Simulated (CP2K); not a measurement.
# SnH2ClO (SMILES [O][SnH2][Cl]): PM6

Aim: the vertical ionisation energy of SnH2ClO at PM6, from 2 runs. 

The results are computed with CP2K 2026.2.

4 further runs of the same task are left out: 3 that didn't finish, 1 set aside as unsound or not needed.

### Step 1. The system as given

SnH2ClO has 5 atoms, charge 0, and is taken as a doublet. SMILES: `[O][SnH2][Cl]`. The shape comes from GFN2-xTB, which is rough for such elements, and wasn't checked as a minimum.

Bond lengths: O1–Sn2 1.789 Å, Sn2–Cl3 2.332 Å, Sn2–H4 1.705 Å, Sn2–H5 1.704 Å. Angles: O1–Sn2–Cl3 106.9°, O1–Sn2–H4 117.8°, O1–Sn2–H5 117.8°, Cl3–Sn2–H4 104.5°, Cl3–Sn2–H5 104.5°, H4–Sn2–H5 104.0°.

### Step 2. Energy and forces at PM6

Input file calc.inp:

```
&GLOBAL
  PROJECT calc
  RUN_TYPE ENERGY_FORCE
  PRINT_LEVEL MEDIUM
&END GLOBAL

&FORCE_EVAL
  METHOD Quickstep
  &DFT
    CHARGE 0
    MULTIPLICITY 2
    UNRESTRICTED_KOHN_SHAM T
    &QS
      METHOD PM6
      EPS_DEFAULT 1.0E-10
      &SE
        &COULOMB
          CUTOFF [angstrom] 50
          RC_RANGE [angstrom] 0
        &END COULOMB
        &EXCHANGE
          CUTOFF [angstrom] 50
          RC_RANGE [angstrom] 0
        &END EXCHANGE
      &END SE
    &END QS
    &POISSON
      PERIODIC NONE
      POISSON_SOLVER ANALYTIC
    &END POISSON
    &SCF
      SCF_GUESS ATOMIC
      EPS_SCF 1.0E-07
      MAX_SCF 40
      &OT ON
        MINIMIZER CG
        PRECONDITIONER FULL_SINGLE_INVERSE
      &END OT
      &OUTER_SCF
        EPS_SCF 1.0E-07
        MAX_SCF 10
      &END OUTER_SCF
    &END SCF
    &PRINT
      &MOMENTS
        PERIODIC F
        REFERENCE COM
        MAX_MOMENT 1
      &END MOMENTS
      &MO_CUBES
        NLUMO 3
        NHOMO -1
        WRITE_CUBE F
      &END MO_CUBES
      &HIRSHFELD OFF
      &END HIRSHFELD
    &END PRINT
  &END DFT
  ! atoms, cell and kinds
  &SUBSYS
    &CELL
      ABC [angstrom] 11.1 10.7 10.7
      PERIODIC NONE
    &END CELL
    &COORD
      O     -0.458850    -0.401730     1.791250
      Sn     0.107830    -0.113280     0.118830
      Cl    -1.470320     1.268020    -0.901810
      H      0.232880    -1.458450    -0.920890
      H      1.588460     0.705440    -0.087390
    &END COORD
    &TOPOLOGY
      &CENTER_COORDINATES
      &END CENTER_COORDINATES
    &END TOPOLOGY
  &END SUBSYS
  ! extra output
  &PRINT
    &FORCES ON
    &END FORCES
  &END PRINT
&END FORCE_EVAL
```

Command:

```bash
$ OMP_NUM_THREADS=1 cp2k.psmp -i calc.inp -o calc.out
```

The program printed (excerpt; [...] marks lines left out):

```text
CP2K| version string:                                       CP2K version 2026.2
[...]
 GLOBAL| Method name                                                        CP2K
[...]
 GLOBAL| Run type                                                   ENERGY_FORCE
[...]
                             - Atoms:                                          5
[...]
                             - Spherical basis functions:                     19
[...]
 Number of electrons:                                                         10
[...]
     1 OT CG       0.80E-01    0.0     0.16506745       -22.0031163437 -2.20E+01
[...]
     8 OT CG       0.68E+00    0.0     0.00000006       -23.6839617901 -2.23E-12
  *** SCF run converged in     8 steps ***
  Core-core repulsion energy [eV]:                            649.58247381418823
  Core Hamiltonian energy [eV]:                             -1047.53570610644874
  Two-electron integral energy [eV]:                         -493.04028644506354
  Electronic energy [eV]:                                   -1294.05584932898068
  Total energy [eV]:                                         -644.47337551479234
  Atomic reference energy [eV]:                               645.35937210023337
  Heat of formation [kcal/mol]:                                20.43156825624931
[...]
 SE_DIPOLE| Moment [Debye]         -3.72396256       2.22796219       0.27334272
 SE_DIPOLE| Derivative [a.u.]       0.00000000       0.00000000       0.00000000
 *** WARNING in qs_scf_post_se.F:140 :: Printing of MO cube files not ***
 *** implemented for Semi-Empirical method.                           ***
 ENERGY| Total FORCE_EVAL ( QS ) energy [hartree]            -23.683961790113987
 FORCES| Atomic forces [hartree/bohr]
 FORCES|   Atom     x               y               z               |f|
 FORCES|      1 -1.24149483E-02 -7.15138095E-03  3.87756737E-02   4.13379494E-02
 FORCES|      2  3.29490941E-02 -4.77125880E-04 -5.26802596E-02   6.21375909E-02
 FORCES|      3 -7.76747239E-03  5.83670079E-03 -2.51473325E-03   1.00361639E-02
 FORCES|      4 -7.89119937E-03 -1.46132409E-03  7.32624904E-03   1.08664815E-02
 FORCES|      5 -4.87547401E-03  3.25313014E-03  9.09307006E-03   1.08183652E-02
 FORCES| Sum    -2.77555756E-17  1.38777878E-16  2.63677968E-16
 FORCES| Total atomic force                                       2.99258655E-16
[...]
```

It took 1.7 s on 1 thread of Intel Xeon 6975P-C (Granite Rapids), shared host; peak memory 0.19 GiB.

### Step 3. The singlet cation at the same level

Input file mol.inp:

```
&GLOBAL
  PROJECT_NAME mol
  RUN_TYPE ENERGY_FORCE
  PRINT_LEVEL MEDIUM
&END

&FORCE_EVAL
  METHOD Quickstep
  &DFT
    CHARGE 1
    MULTIPLICITY 1
    &QS
      METHOD PM6
      EPS_DEFAULT 1.0E-10
      &SE
        &COULOMB
          CUTOFF [angstrom] 50
          RC_RANGE [angstrom] 0
        &END
        &EXCHANGE
          CUTOFF [angstrom] 50
          RC_RANGE [angstrom] 0
        &END
      &END
    &END
    &POISSON
      PERIODIC NONE
      POISSON_SOLVER ANALYTIC
    &END
    &SCF
      SCF_GUESS ATOMIC
      EPS_SCF 1.0E-07
      MAX_SCF 100
      ADDED_MOS 4
      &DIAGONALIZATION
        ALGORITHM STANDARD
      &END
      &MIXING
        METHOD DIRECT_P_MIXING
        ALPHA 0.4
      &END
    &END
    &PRINT
      &MOMENTS
        PERIODIC F
        REFERENCE COM
        MAX_MOMENT 1
      &END
      &MO ON
        ENERGIES T
        OCCUPATION_NUMBERS T
        NDIGITS 6
        &EACH
          QS_SCF 0
        &END
        ADD_LAST NUMERIC
      &END
      &HIRSHFELD OFF
      &END
    &END
  &END
  &SUBSYS
    &CELL
      ABC [angstrom] 11.1 10.7 10.7
      PERIODIC NONE
    &END
    &COORD
      O     -0.458850    -0.401730     1.791250
      Sn     0.107830    -0.113280     0.118830
      Cl    -1.470320     1.268020    -0.901810
      H      0.232880    -1.458450    -0.920890
      H      1.588460     0.705440    -0.087390
    &END
    &TOPOLOGY
      &CENTER_COORDINATES
      &END
    &END
  &END
  &PRINT
    &FORCES ON
    &END
  &END
&END
```

Command:

```bash
$ OMP_NUM_THREADS=1 cp2k.psmp mol.inp > mol.out
```

The program printed (excerpt; [...] marks lines left out):

```text
CP2K| version string:                                       CP2K version 2026.2
[...]
 GLOBAL| Method name                                                        CP2K
[...]
 GLOBAL| Run type                                                   ENERGY_FORCE
[...]
                             - Atoms:                                          5
[...]
                             - Spherical basis functions:                     19
[...]
 Number of electrons:                                                         18
[...]
     1 P_Mix/Diag. 0.40E+00    0.0     0.82640202       -21.5426737655 -2.15E+01
[...]
    62 DIIS/Diag.  0.48E-07    0.0     0.00000010       -23.2304704165 -1.07E-14
  *** SCF run converged in    62 steps ***
  Core-core repulsion energy [eV]:                            649.58247381418823
  Core Hamiltonian energy [eV]:                             -1014.80515207011035
  Two-electron integral energy [eV]:                         -533.82113883327099
  Electronic energy [eV]:                                   -1281.71572148674568
  Total energy [eV]:                                         -632.13324767255767
  Atomic reference energy [eV]:                               645.35937210023337
  Heat of formation [kcal/mol]:                               305.00169916028960
[...]
 SE_DIPOLE| Moment [Debye]         -4.67271389       2.12853347       2.07934968
 SE_DIPOLE| Derivative [a.u.]       0.00000000       0.00000000       0.00000000
 ENERGY| Total FORCE_EVAL ( QS ) energy [hartree]            -23.230470416529446
 FORCES| Atomic forces [hartree/bohr]
 FORCES|   Atom     x               y               z               |f|
 FORCES|      1  3.40399957E-03  7.20273112E-04 -7.43114570E-03   8.20536001E-03
 FORCES|      2 -3.27606779E-02  1.35414789E-02  1.79169515E-02   3.97196528E-02
 FORCES|      3  4.10341623E-03 -4.18593297E-03  4.18747980E-03   7.20382167E-03
 FORCES|      4  4.21183600E-03 -1.84188367E-02 -1.24740748E-02   2.26405754E-02
 FORCES|      5  2.10414261E-02  8.34301771E-03 -2.19921078E-03   2.27416817E-02
 FORCES| Sum    -1.24900090E-16  2.22044605E-16  9.71445147E-17
 FORCES| Total atomic force                                       2.72655269E-16
[...]
```

Wall time 1 s (1 thread of Intel Xeon 6975P-C (Granite Rapids), shared host); peak memory 0.18 GiB.

### Step 4. Results

At PM6:

```
                                                  quantity           value
                             doublet SnH2ClO: total energy    -23.68396 Eh
                            doublet SnH2ClO: dipole moment          4.35 D
doublet SnH2ClO: heat of formation at this unrelaxed shape   20.4 kcal/mol
                 doublet SnH2ClO: largest force on an atom      3.195 eV/Å
                              singlet cation: total energy    -23.23047 Eh
                               singlet cation: HOMO energy       -16.10 eV
                               singlet cation: LUMO energy       -11.23 eV
                             singlet cation: HOMO–LUMO gap         4.88 eV
 singlet cation: heat of formation at this unrelaxed shape  305.0 kcal/mol
                  singlet cation: largest force on an atom      2.042 eV/Å
        vertical ionisation energy (to the singlet cation)       12.340 eV
```

What this shows: Removing an electron at fixed nuclei costs 12.34 eV (285 kcal/mol). The largest force (doublet SnH2ClO) is 3.20 eV/Å: the shape isn't a stationary point for this species at this level. Only the singlet of the ionised species was computed; a triplet could lie lower.
